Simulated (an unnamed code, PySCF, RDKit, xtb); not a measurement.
# Isomers of CdSiH4O2, a sample narrowed down, part 2 of 2

Which of a sample of isomers of CdSiH4O2 is the most stable in the gas at 298.15 K, and what are its properties? The sample is small against all isomers, and the most stable one of this formula need not be in it. One structure proposed beforehand is put among the starts (marked given), to see whether the search confirms or beats it.

xtb, the unnamed code and PySCF; isolated molecules.

## 11. c494b at CCSD(T)/def2-SVP

The input, input.yaml:

```yaml
crystal:
  periodic: [false, false, false]
  atoms:
    - symbol: Cd
      position_ang: [-0.812454, -0.734776, 0.156861]
    - symbol: O
      position_ang: [-1.616074, 0.928409, 0.795097]
    - symbol: O
      position_ang: [-0.154826, -2.499837, -0.370183]
    - symbol: Si
      position_ang: [1.300022, -3.105903, -0.838682]
    - symbol: H
      position_ang: [-1.317731, 1.685410, 0.278106]
    - symbol: H
      position_ang: [1.820517, -2.434328, -2.077958]
    - symbol: H
      position_ang: [1.166387, -4.566943, -1.125692]
    - symbol: H
      position_ang: [2.354946, -2.932113, 0.216603]
basis:
  gaussian: {orbitals: def2-SVP}
correlation: {method: ccsd_t, frozen_orbitals: {O: 1, H: 0, Si: 5, Cd: 0}}
```

Started as:

```bash
$ dft run input.yaml --threads 2 --pin off --max-ram 5220MiB --events-out events.jsonl --progress --plain --runs-dir runs
```

What it wrote, shortened:

```text
Warning: RAYON_NUM_THREADS=2 ignored (pool sized by the plan → 2); use --threads N
Functional definition: HF
  name "HF"
[...]
954 factors; integrals over basis functions are off by at most 1.2e-3 eV
[...]
mean field -16534.59123884 eV, -607.6350204788 hartree, gradient 2.2e-6 eV, S^2 0.000000; 0 other end points of the search recorded, 0 dependent functions left out
7 core orbitals not correlated, not the lowest: weight in the atoms' cores, before any rotation towards them, 1.000 or more for the frozen orbitals, at most 0.000 for the correlated occupied ones
reference -16534.59123884 eV, -607.6350204788 hartree; 20, 20 occupied and 70, 70 virtual orbitals, 954 factors
second order -23.22876225 eV of doubles, -0.00000000 eV of singles
cycle   1  -22.74173435 eV  change    4.9e-1 eV  update   1.4e-1
[...]
cycle  11  -23.50175525 eV  change    3.7e-5 eV  update   1.2e-5
perturbative correction -0.55618550 eV, -0.0204394403 hartree
Total energy: -16558.64917959 eV, -608.5191334945 hartree
```

Run time: 14 s. Hardware: 2 threads of Intel Xeon Platinum 8488C (Sapphire Rapids), shared host; peak memory 0.47 GiB.

## 12. The ranking

Energies in kcal/mol from c494b; G adds the thermal terms to the CCSD(T)/def2-SVP + MP2/def2-TZVPP - MP2/def2-SVP energy.

| label | SMILES | spin | PBE0-D4/def2-SVP | HF/def2-SVP | MP2/def2-SVP | CCSD(T)/def2-SVP + MP2/def2-TZVPP - MP2/def2-SVP | G | share at equilibrium | T1 |
| --- | --- | --- | --- | --- | --- | --- | --- | --- | --- |
| c494b | [OH][Cd][O][SiH3] | singlet | 0.0 | 0.0 | 0.0 | 0.0 | 0.0 | 97.3 % | 0.017 |
| c422 | [CdH2].[OH][Si][OH] ‡ | singlet | -0.5 | 5.7 | 4.9 | 1.2 | 2.1 | 2.7 % | 0.015 |

‡ marks the bonded skeleton alone, with all bonds drawn single: no Lewis structure was assigned that passes a check against the bond lengths.

Lowest found: c494b, `[OH][Cd][O][SiH3]`, a singlet of point group C1. Bond lengths: Cd1–O2 1.954 Å, Cd1–O3 1.956 Å, O3–Si4 1.644 Å, O2–H5 0.964 Å, Si4–H6 1.503 Å, Si4–H7 1.495 Å, Si4–H8 1.502 Å. Angles: O2–Cd1–O3 173.8°, Cd1–O3–Si4 135.0°, Cd1–O2–H5 111.5°, O3–Si4–H6 112.1°, O3–Si4–H7 109.6°, O3–Si4–H8 112.2°, H6–Si4–H7 108.0°, H6–Si4–H8 106.5°, H7–Si4–H8 108.1°.

```xyz
8

Cd   -0.8125   -0.7348    0.1569
O    -1.6161    0.9284    0.7951
O    -0.1548   -2.4998   -0.3702
Si    1.3000   -3.1059   -0.8387
H    -1.3177    1.6854    0.2781
H     1.8205   -2.4343   -2.0780
H     1.1664   -4.5669   -1.1257
H     2.3549   -2.9321    0.2166
```

## 13. Density, orbitals and dipole (PBE0/def2-TZVPD)

The input, input.yaml:

```yaml
crystal:
  periodic: [false, false, false]
  atoms:
    - {symbol: Cd, position_ang: [-0.812454, -0.734776, 0.156861]}
    - {symbol: O, position_ang: [-1.616074, 0.928409, 0.795097]}
    - {symbol: O, position_ang: [-0.154826, -2.499837, -0.370183]}
    - {symbol: Si, position_ang: [1.300022, -3.105903, -0.838682]}
    - {symbol: H, position_ang: [-1.317731, 1.685410, 0.278106]}
    - {symbol: H, position_ang: [1.820517, -2.434328, -2.077958]}
    - {symbol: H, position_ang: [1.166387, -4.566943, -1.125692]}
    - {symbol: H, position_ang: [2.354946, -2.932113, 0.216603]}
basis:
  gaussian: {orbitals: def2-TZVPD}
hamiltonian: {xc: pbe0}
output: {forces: true, orbitals: {seedname: orbitals}}
```

Started as:

```bash
$ dft run input.yaml --threads 2 --pin off --max-ram 5220MiB --events-out events.jsonl --progress --plain --runs-dir runs
```

What it wrote, shortened:

```text
Warning: RAYON_NUM_THREADS=2 ignored (pool sized by the plan → 2); use --threads N
[... 2 set-up lines as earlier in the session ...]
[...]
1288 factors; their error is unknown
[...]
mean field -16597.27055141 eV, -609.9384427302 hartree, gradient 2.2e-5 eV, S^2 0.000000; 0 other end points of the search recorded, 0 dependent functions left out
[...]
reference -16597.27059553 eV, -609.9384443518 hartree; 27, 27 occupied and 172, 172 virtual orbitals, 1288 factors
Total energy: -16597.27059553 eV, -609.9384443518 hartree
Atom 0 at    -0.812454    -0.734776     0.156861 Å, force     0.057651    -0.110477    -0.012753 eV/Å
Atom 1 at    -1.616074     0.928409     0.795097 Å, force     0.045496     0.181149    -0.099405 eV/Å
Atom 2 at    -0.154826    -2.499837    -0.370183 Å, force     0.553518    -0.229936    -0.187694 eV/Å
Atom 3 at     1.300022    -3.105903    -0.838682 Å, force    -0.333370     0.183481     0.116375 eV/Å
Atom 4 at    -1.317731     1.685410     0.278106 Å, force    -0.072538    -0.111697     0.105451 eV/Å
Atom 5 at     1.820517    -2.434328    -2.077958 Å, force    -0.082129    -0.048146     0.121732 eV/Å
Atom 6 at     1.166387    -4.566943    -1.125692 Å, force    -0.036994     0.139569     0.040020 eV/Å
Atom 7 at     2.354946    -2.932113     0.216603 Å, force    -0.131635    -0.003943    -0.083726 eV/Å
Dipole moment:     0.050502     0.294509    -0.136903 e Å
```

It took 6.9 s on 2 threads of Intel Xeon Platinum 8488C (Sapphire Rapids), shared host; peak memory 0.49 GiB.

## 14. Frequencies after a tight-binding relaxation (GFN2-xTB)

The input, start.xyz:

```xyz
8
c494b
Cd    -0.812454    -0.734776     0.156861
O     -1.616074     0.928409     0.795097
O     -0.154826    -2.499837    -0.370183
Si     1.300022    -3.105903    -0.838682
H     -1.317731     1.685410     0.278106
H      1.820517    -2.434328    -2.077958
H      1.166387    -4.566943    -1.125692
H      2.354946    -2.932113     0.216603
```

Started as:

```bash
$ xtb start.xyz --gfn 2 --ohess tight
```

What it wrote, shortened:

```text
* xtb version 6.7.1
[...]
          :  # basis functions                  26          :
[...]
          :  # electrons                        22          :
[...]
          :  Hamiltonian                  GFN2-xTB          :
[...]
          :  net charge                          0          :
          :  unpaired electrons                  0          :
[...]
   *** convergence criteria satisfied after 13 iterations ***
[...]
   *** GEOMETRY OPTIMIZATION CONVERGED AFTER 97 ITERATIONS ***
[...]
   *** convergence criteria satisfied after 3 iterations ***
[...]
         ::                     SUMMARY                     ::
         :::::::::::::::::::::::::::::::::::::::::::::::::::::
         :: total energy             -12.515475107411 Eh    ::
         :: gradient norm              0.000282547507 Eh/a0 ::
         :: HOMO-LUMO gap              2.579589849624 eV    ::
         ::.................................................::
         :: SCC energy               -12.577074588937 Eh    ::
         :: -> isotropic ES            0.131599669456 Eh    ::
         :: -> anisotropic ES          0.005643452589 Eh    ::
         :: -> anisotropic XC         -0.000530643849 Eh    ::
         :: -> dispersion             -0.004488039541 Eh    ::
         :: repulsion energy           0.061599481525 Eh    ::
         :: add. restraining           0.000000000000 Eh    ::
         :: total charge               0.000000000000 e     ::
         :::::::::::::::::::::::::::::::::::::::::::::::::::::
[...]
        11        2.0000           -0.3986255             -10.8472 (HOMO)
        12                         -0.3038274              -8.2676 (LUMO)
[...]
     #   Z          covCN         q      C6AA      α(0)
     1  48 Cd       1.871     0.485   189.799    26.444
     2   8 O        1.545    -0.547    24.017     6.611
     3   8 O        1.508    -0.476    22.508     6.398
     4  14 Si       3.892     0.493    96.906    18.827
     5   1 H        0.819     0.308     0.694     1.308
     6   1 H        0.911    -0.096     5.420     3.642
     7   1 H        0.918    -0.079     4.886     3.457
     8   1 H        0.913    -0.088     5.154     3.551
[...]
          | TOTAL ENERGY              -12.515475107413 Eh   |
          | TOTAL ENTHALPY            -12.469396783824 Eh   |
          | TOTAL FREE ENERGY         -12.512059688195 Eh   |
          | GRADIENT NORM               0.000282558766 Eh/α |
[...]
```

## 15. Electronic excitations (TD-PBE0/def2-SVPD)

An in-house driver calls PySCF's response routines at TD-PBE0/def2-SVPD; it has no typed input.

What it wrote:

```text
coarse grid: 34872 points
cycle   1  E = -606.9477612636  dE = -1.152e+01  |g| = 2.544e+00  |ddm| = 8.330e+00
cycle   2  E = -522.7756905192  dE =  8.417e+01  |g| = 1.091e+01  |ddm| = 1.018e+02
cycle   3  E = -609.2533212040  dE = -8.648e+01  |g| = 1.304e+00  |ddm| = 1.015e+02
cycle   4  E = -609.2691725713  dE = -1.585e-02  |g| = 1.292e+00  |ddm| = 2.072e+00
cycle   5  E = -609.6020740296  dE = -3.329e-01  |g| = 2.558e-01  |ddm| = 1.129e+00
cycle   6  E = -609.6082980837  dE = -6.224e-03  |g| = 2.460e-01  |ddm| = 4.478e-01
cycle   7  E = -609.6214059607  dE = -1.311e-02  |g| = 3.628e-02  |ddm| = 2.513e-01
cycle   8  E = -609.6216594004  dE = -2.534e-04  |g| = 9.629e-03  |ddm| = 6.295e-02
cycle   9  E = -609.6216865919  dE = -2.719e-05  |g| = 1.403e-03  |ddm| = 1.541e-02
cycle  10  E = -609.6216871686  dE = -5.767e-07  |g| = 3.170e-04  |ddm| = 3.075e-03
final grid: 70240 points
cycle  11  E = -609.6217001472  dE = -2.704e-08  |g| = 4.345e-04  |ddm| = 1.740e-03
cycle  12  E = -609.6217000352  dE =  1.121e-07  |g| = 8.653e-04  |ddm| = 1.122e-03
cycle  13  E = -609.6217001856  dE = -1.505e-07  |g| = 7.340e-05  |ddm| = 7.427e-04
cycle  14  E = -609.6217001865  dE = -9.105e-10  |g| = 1.256e-05  |ddm| = 8.882e-05
converged SCF energy = -609.6217001865

Static polarisability (au): isotropic 63.745, principal 52.942 53.150 85.144

Singlet excitations
state   eV       nm        f      main configurations
  1   4.8421    256.1   0.00275   H->L 0.84, H-2->L 0.12
  2   5.1960    238.6   0.02338   H-1->L 0.47, H-2->L 0.38, H->L 0.12
  3   5.4600    227.1   0.04686   H-2->L 0.48, H-1->L 0.46
  4   6.3171    196.3   0.07425   H-3->L 0.77, H-2->L+2 0.09
  5   6.5672    188.8   0.00244   H->L+1 0.92
  6   6.7794    182.9   0.01604   H->L+2 0.50, H-1->L+1 0.37
  7   6.9341    178.8   0.02444   H-1->L+2 0.32, H-1->L+1 0.28, H->L+2 0.25
  8   7.0467    175.9   0.01207   H-1->L+2 0.46, H-1->L+1 0.22, H-2->L+1 0.10

Triplet excitations (Tamm-Dancoff, eV): 4.4644 4.7823 4.9582
```

The roots found:

| excited state | energy (eV) | strength |
| --- | --- | --- |
| 1 | 4.842 | 0.0027 |
| 2 | 5.196 | 0.0234 |
| 3 | 5.460 | 0.0469 |
| 4 | 6.317 | 0.0742 |
| 5 | 6.567 | 0.0024 |
| 6 | 6.779 | 0.0160 |
| 7 | 6.934 | 0.0244 |
| 8 | 7.047 | 0.0121 |

## 16. The cation at the same geometry (PBE0/def2-TZVPD)

Edit input.yaml of step 13 so:

```diff
@@ -12,4 +12,9 @@
 basis:
-  gaussian: {orbitals: def2-TZVPD}
-hamiltonian: {xc: pbe0}
-output: {forces: true, orbitals: {seedname: orbitals}}
+  gaussian:
+    orbitals: def2-TZVPD
+total_charge: 1
+magnetization:
+  spin_polarized: true
+  initial_magnetization: 1
+hamiltonian:
+  xc: pbe0
```

Started as:

```bash
$ dft run input.yaml --threads 2 --pin off --max-ram 5220MiB --events-out events.jsonl --progress --plain --runs-dir runs
```

What it wrote:

```text
Warning: RAYON_NUM_THREADS=2 ignored (pool sized by the plan → 2); use --threads N
[... 2 set-up lines as earlier in the session ...]
  parameter a = 0.25
  parameter kappa = 0.804
  parameter beta = 0.06672455060314922
  exchange = (1 - a)*pbe_x(kappa = kappa, mu = beta*pi^2/3) + a*exact_x
  correlation = pbe_c(beta = beta)
1288 factors; their error is unknown
mean field evaluation 1: about -16560.5109 eV, gradient 8.7e1 eV
mean field evaluation 2: about -16354.2819 eV, gradient 1.9e2 eV
mean field evaluation 4: about -16572.9760 eV, gradient 5.6e1 eV
mean field evaluation 8: about -16587.0813 eV, gradient 1.2e0 eV
mean field evaluation 16: about -16587.1766 eV, gradient 5.7e-1 eV
mean field evaluation 32: about -16587.2162 eV, gradient 3.2e0 eV
mean field -16587.28108295 eV, -609.5713365354 hartree, gradient 1.3e-5 eV, S^2 0.763415; 6 other end points of the search recorded, 0 dependent functions left out
reference -16587.28113269 eV, -609.5713383633 hartree; 27, 26 occupied and 172, 173 virtual orbitals, 1288 factors
Total energy: -16587.28113269 eV, -609.5713383633 hartree
```

Run time: 27 s. Hardware: 2 threads of Intel Xeon Platinum 8488C (Sapphire Rapids), shared host; peak memory 0.9 GiB.

Difference from the parent: 9.99 eV.

## 17. The anion at the same geometry (PBE0/def2-TZVPD)

The input, input.yaml:

```yaml
crystal:
  periodic: [false, false, false]
  atoms:
    - symbol: Cd
      position_ang: [-0.812454, -0.734776, 0.156861]
    - symbol: O
      position_ang: [-1.616074, 0.928409, 0.795097]
    - symbol: O
      position_ang: [-0.154826, -2.499837, -0.370183]
    - symbol: Si
      position_ang: [1.300022, -3.105903, -0.838682]
    - symbol: H
      position_ang: [-1.317731, 1.685410, 0.278106]
    - symbol: H
      position_ang: [1.820517, -2.434328, -2.077958]
    - symbol: H
      position_ang: [1.166387, -4.566943, -1.125692]
    - symbol: H
      position_ang: [2.354946, -2.932113, 0.216603]
basis:
  gaussian: {orbitals: def2-TZVPD}
total_charge: -1
magnetization: {spin_polarized: true, initial_magnetization: 1}
hamiltonian: {xc: {name: PBE0}}
scf: {lower_state_search: "off"}
```

Started as:

```bash
$ dft run input.yaml --threads 2 --pin off --max-ram 5220MiB --events-out events.jsonl --progress --plain --runs-dir runs
```

What it wrote, shortened:

```text
Warning: RAYON_NUM_THREADS=2 ignored (pool sized by the plan → 2); use --threads N
[... 2 set-up lines as earlier in the session ...]
[...]
1288 factors; their error is unknown
[...]
mean field -16597.56267500 eV, -609.9491780743 hartree, gradient 4.1e-6 eV, S^2 0.751712; 0 other end points of the search recorded, 0 dependent functions left out
reference -16597.56271890 eV, -609.9491796877 hartree; 28, 27 occupied and 171, 172 virtual orbitals, 1288 factors
Total energy: -16597.56271890 eV, -609.9491796877 hartree
Checks for a lower state left out: stability, starts, cluster_reference, orbital_swaps, neighbouring_geometries, increment
```

It took 5.7 s on 2 threads of Intel Xeon Platinum 8488C (Sapphire Rapids), shared host; peak memory 0.55 GiB.

Parent less the species with the added electron: 0.29 eV.

## 18. The triplet at the same geometry (PBE0/def2-TZVPD)

The input, input.yaml:

```yaml
crystal:
  periodic: [false, false, false]
  atoms:
    - {symbol: Cd, position_ang: [-0.812454, -0.734776, 0.156861]}
    - {symbol: O, position_ang: [-1.616074, 0.928409, 0.795097]}
    - {symbol: O, position_ang: [-0.154826, -2.499837, -0.370183]}
    - {symbol: Si, position_ang: [1.300022, -3.105903, -0.838682]}
    - {symbol: H, position_ang: [-1.317731, 1.685410, 0.278106]}
    - {symbol: H, position_ang: [1.820517, -2.434328, -2.077958]}
    - {symbol: H, position_ang: [1.166387, -4.566943, -1.125692]}
    - {symbol: H, position_ang: [2.354946, -2.932113, 0.216603]}
basis:
  gaussian: {orbitals: def2-TZVPD}
magnetization: {spin_polarized: true, initial_magnetization: 2}
hamiltonian: {xc: pbe0}
```

Started as:

```bash
$ dft run input.yaml --threads 2 --pin off --max-ram 5220MiB --events-out events.jsonl --progress --plain --runs-dir runs
```

What it wrote, shortened:

```text
Warning: RAYON_NUM_THREADS=2 ignored (pool sized by the plan → 2); use --threads N
[... 7 set-up lines as earlier in the session ...]
1288 factors; their error is unknown
mean field evaluation 1: about -16579.0752 eV, gradient 6.0e1 eV
mean field evaluation 2: about -16517.3314 eV, gradient 1.3e2 eV
mean field evaluation 4: about -16583.9498 eV, gradient 4.3e1 eV
mean field evaluation 8: about -16592.5918 eV, gradient 3.1e0 eV
mean field evaluation 16: about -16592.6799 eV, gradient 3.6e-1 eV
mean field evaluation 32: about -16592.4003 eV, gradient 5.7e0 eV
mean field -16592.77032101 eV, -609.7730623133 hartree, gradient 9.5e-6 eV, S^2 2.013895; 6 other end points of the search recorded, 0 dependent functions left out
reference -16592.77036297 eV, -609.7730638554 hartree; 28, 26 occupied and 171, 173 virtual orbitals, 1288 factors
Total energy: -16592.77036297 eV, -609.7730638554 hartree
```

Wall time 22 s (2 threads of Intel Xeon Platinum 8488C (Sapphire Rapids), shared host); peak memory 0.64 GiB.

It lies 4.50 eV above the singlet.

## 19. Results

This closing draws on all 2 parts.

```
                                                   quantity                                                                  value
                                     lowest structure found                                         [OH][Cd][O][SiH3], singlet, C1
                                              next finalist               [CdH2].[OH][Si][OH] ‡, singlet, 2.1 kcal/mol higher in G
                  share at equilibrium, among the finalists                                                                 97.3 %
                                                     funnel  8 starts, 4 minima at GFN2-xTB, 6 screening runs, 3 relaxed, 2 ranked
harmonic wavenumbers, lowest and highest (PBE0-D4/def2-SVP)                                                       46 and 3891 cm⁻¹
                        rotational constants, same geometry                                            1.063, 0.0403, 0.03943 cm⁻¹
                            dipole moment (PBE0/def2-TZVPD)                                                                 1.58 D
                              HOMO energy (PBE0/def2-TZVPD)                                                               -8.13 eV
                              LUMO energy (PBE0/def2-TZVPD)                                                               -1.85 eV
                            HOMO–LUMO gap (PBE0/def2-TZVPD)                                                                6.27 eV
                      lowest excitation (TD-PBE0/def2-SVPD)                                                    4.84 eV (f = 0.003)
               strongest of the states computed, same level                                                    6.32 eV (f = 0.074)
        lowest triplet excitation, same level, Tamm-Dancoff                                                                4.46 eV
                                 vertical ionisation energy                                                                9.99 eV
                                 vertical electron affinity                                                                0.29 eV
                              vertical triplet less singlet                                                               +4.50 eV
```

What this shows: The search ends on `[OH][Cd][O][SiH3]`. The margin, 2.1 kcal/mol, is modest. HF/def2-SVP and MP2/def2-SVP already put its bonding pattern lowest among the structures in one piece; PBE0-D4/def2-SVP favours the singlet [CdH2].[OH][Si][OH] ‡. Spin-orbit coupling, which matters for elements this heavy, is left out. The structure proposed beforehand is the winner. The search is not exhaustive (a finite list of starts, one conformer a finalist), so a lower isomer can't be ruled out. Only 1 drawn pattern was tried, so whole families of isomers are missing, and the result ranks this sample alone.

‡ marks the bonded skeleton alone, with all bonds drawn single: no Lewis structure was assigned that passes a check against the bond lengths.
